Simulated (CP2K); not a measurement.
**PM6 run of CHBrO (formyl bromide)**

Aim: the vertical singlet–triplet gap of CHBrO (formyl bromide) at PM6, from 2 runs. 

The calculation is run with CP2K 2026.2.

**1. The system as given**

CHBrO has 4 atoms, charge 0, and is taken as a singlet. As SMILES, `O=CBr`. The shape is that of a GFN2-xTB optimisation.

Bond lengths: O1–C2 1.175 Å, C2–Br3 1.930 Å, C2–H4 1.094 Å. Angles: O1–C2–Br3 122.5°, O1–C2–H4 127.6°, Br3–C2–H4 109.9°.

**2. A single-point energy at PM6**

calc.inp

```
&GLOBAL
 PROJECT calc
 RUN_TYPE ENERGY
 PRINT_LEVEL MEDIUM
&END
&FORCE_EVAL
 METHOD QUICKSTEP
 &DFT
  # Quickstep
  &QS
   METHOD PM6
   EPS_DEFAULT 1.0E-10
   &SE
    &COULOMB
     CUTOFF [angstrom] 50
     RC_RANGE [angstrom] 0
    &END
    &EXCHANGE
     CUTOFF [angstrom] 50
     RC_RANGE [angstrom] 0
    &END
   &END
  &END
  &POISSON
   PERIODIC NONE
   POISSON_SOLVER ANALYTIC
  &END
  &SCF
   SCF_GUESS ATOMIC
   EPS_SCF 1.0E-06
   MAX_SCF 100
   ADDED_MOS 8
   &DIAGONALIZATION
    ALGORITHM STANDARD
   &END
   &MIXING
    METHOD DIRECT_P_MIXING
    ALPHA 0.4
   &END
  &END
  &PRINT
   &MOMENTS
    PERIODIC F
    REFERENCE COM
    MAX_MOMENT 1
   &END
   &MO ON
    ENERGIES T
    OCCUPATION_NUMBERS T
    NDIGITS 6
    &EACH
     QS_SCF 0
    &END
    ADD_LAST NUMERIC
   &END
   &HIRSHFELD OFF
   &END
  &END
 &END
 &SUBSYS
  # box in angstrom
  &CELL
   ABC 18 18 17.5
   PERIODIC NONE
  &END
  &COORD
   O     -0.488950     1.221350     0.123860
   C     -0.180150     0.109210    -0.097060
   Br     1.335300    -0.733850     0.749950
   H     -0.666200    -0.596700    -0.776740
  &END
  &TOPOLOGY
   &CENTER_COORDINATES
   &END
  &END
 &END
&END
```

Command:

```sh
$ OMP_NUM_THREADS=1 cp2k.psmp -i calc.inp -o calc.out
```

What it wrote:

```text
CP2K| version string:                                       CP2K version 2026.2
[...]
 GLOBAL| Method name                                                        CP2K
[...]
 GLOBAL| Run type                                                         ENERGY
[...]
                             - Atoms:                                          4
[...]
                             - Spherical basis functions:                     18
[...]
 Number of electrons:                                                         18
[...]
     1 P_Mix/Diag. 0.40E+00    0.0     0.68963942       -21.1270551018 -2.11E+01
[...]
    16 DIIS/Diag.  0.13E-06    0.0     0.00000057       -24.0739059882 -5.52E-12
  *** SCF run converged in    16 steps ***
  Core-core repulsion energy [eV]:                            698.36417762547592
  Core Hamiltonian energy [eV]:                             -1054.31902004510675
  Two-electron integral energy [eV]:                         -598.25890870274156
  Electronic energy [eV]:                                   -1353.44847439647765
  Total energy [eV]:                                         -655.08429677100173
  Atomic reference energy [eV]:                               653.94878910166608
  Heat of formation [kcal/mol]:                               -26.18543099686947
[...]
 SE_DIPOLE| Moment [Debye]          1.21925187       1.14021052       1.44212383
 SE_DIPOLE| Derivative [a.u.]       0.00000000       0.00000000       0.00000000
 ENERGY| Total FORCE_EVAL ( QS ) energy [hartree]            -24.073905988179504
[...]
```

Wall time 1.2 s (1 thread of AMD EPYC 7R43 (Zen 3), shared host); peak memory 0.18 GiB.

**3. The triplet at the same level**

run.inp

```
&GLOBAL
  PROJECT run
  RUN_TYPE ENERGY
  PRINT_LEVEL MEDIUM
&END GLOBAL

&FORCE_EVAL
  METHOD Quickstep
  &DFT
    CHARGE 0
    MULTIPLICITY 3
    UKS T
    &QS
      METHOD PM6
      EPS_DEFAULT 1.0E-10
      &SE
        &COULOMB
          CUTOFF [angstrom] 50
          RC_RANGE [angstrom] 0
        &END COULOMB
        &EXCHANGE
          CUTOFF [angstrom] 50
          RC_RANGE [angstrom] 0
        &END EXCHANGE
      &END SE
    &END QS
    &POISSON
      PERIODIC NONE
      POISSON_SOLVER ANALYTIC
    &END POISSON
    &SCF
      SCF_GUESS ATOMIC
      EPS_SCF 1.0E-06
      MAX_SCF 80
      ADDED_MOS 4
      &DIAGONALIZATION
        ALGORITHM STANDARD
      &END DIAGONALIZATION
      &MIXING
        METHOD DIRECT_P_MIXING
        ALPHA 0.4
      &END MIXING
    &END SCF
    &PRINT
      &MOMENTS
        PERIODIC F
        REFERENCE COM
        MAX_MOMENT 1
      &END MOMENTS
      &MO ON
        ENERGIES T
        OCCUPATION_NUMBERS T
        NDIGITS 6
        &EACH
          QS_SCF 0
        &END EACH
        ADD_LAST NUMERIC
      &END MO
      &HIRSHFELD OFF
      &END HIRSHFELD
    &END PRINT
  &END DFT
  &SUBSYS
    &CELL
      ABC [angstrom] 18 18 17.5
      PERIODIC NONE
    &END CELL
    &COORD
      O     -0.488950     1.221350     0.123860
      C     -0.180150     0.109210    -0.097060
      Br     1.335300    -0.733850     0.749950
      H     -0.666200    -0.596700    -0.776740
    &END COORD
    &TOPOLOGY
      &CENTER_COORDINATES
      &END CENTER_COORDINATES
    &END TOPOLOGY
  &END SUBSYS
&END FORCE_EVAL
```

Command:

```sh
$ OMP_NUM_THREADS=1 cp2k.psmp run.inp > run.out
```

What it wrote:

```text
CP2K| version string:                                       CP2K version 2026.2
[...]
 GLOBAL| Method name                                                        CP2K
[...]
 GLOBAL| Run type                                                         ENERGY
[...]
                             - Atoms:                                          4
[...]
                             - Spherical basis functions:                     18
[...]
 Number of electrons:                                                         10
[...]
     1 P_Mix/Diag. 0.40E+00    0.0     0.34481964       -21.1270551018 -2.11E+01
[...]
    25 DIIS/Diag.  0.50E-06    0.0     0.00000095       -23.9921498813 -5.46E-12
  *** SCF run converged in    25 steps ***
  Core-core repulsion energy [eV]:                            698.36417762547592
  Core Hamiltonian energy [eV]:                             -1043.36491750398545
  Two-electron integral energy [eV]:                         -615.71772017109834
  Electronic energy [eV]:                                   -1351.22377758953462
  Total energy [eV]:                                         -652.85959996405859
  Atomic reference energy [eV]:                               653.94878910166608
  Heat of formation [kcal/mol]:                                25.11730019581978
[...]
 SE_DIPOLE| Moment [Debye]          0.32447955       0.78845478       0.58481120
 SE_DIPOLE| Derivative [a.u.]       0.00000000       0.00000000       0.00000000
 ENERGY| Total FORCE_EVAL ( QS ) energy [hartree]            -23.992149881299000
[...]
```

Run time: 1.3 s. Hardware: 1 thread of AMD EPYC 7R43 (Zen 3), shared host; peak memory 0.18 GiB.

**4. Results**

Level: PM6.

| quantity | value |
| --- | --- |
| singlet: total energy | -24.07391 Eh |
| singlet: dipole moment | 2.21 D |
| singlet: HOMO energy | -10.90 eV |
| singlet: LUMO energy | -0.83 eV |
| singlet: HOMO–LUMO gap | 10.08 eV |
| singlet: heat of formation | -26.2 kcal/mol |
| triplet: total energy | -23.99215 Eh |
| triplet: dipole moment | 1.03 D |
| triplet: HOMO energy (highest over α and β) | -8.65 eV |
| triplet: LUMO energy (lowest over α and β) | -3.21 eV |
| triplet: heat of formation | 25.1 kcal/mol |
| vertical energy of the triplet above the singlet | 2.225 eV |

**Reading.** At this shape the triplet lies 2.22 eV (215 kJ/mol) above the singlet.
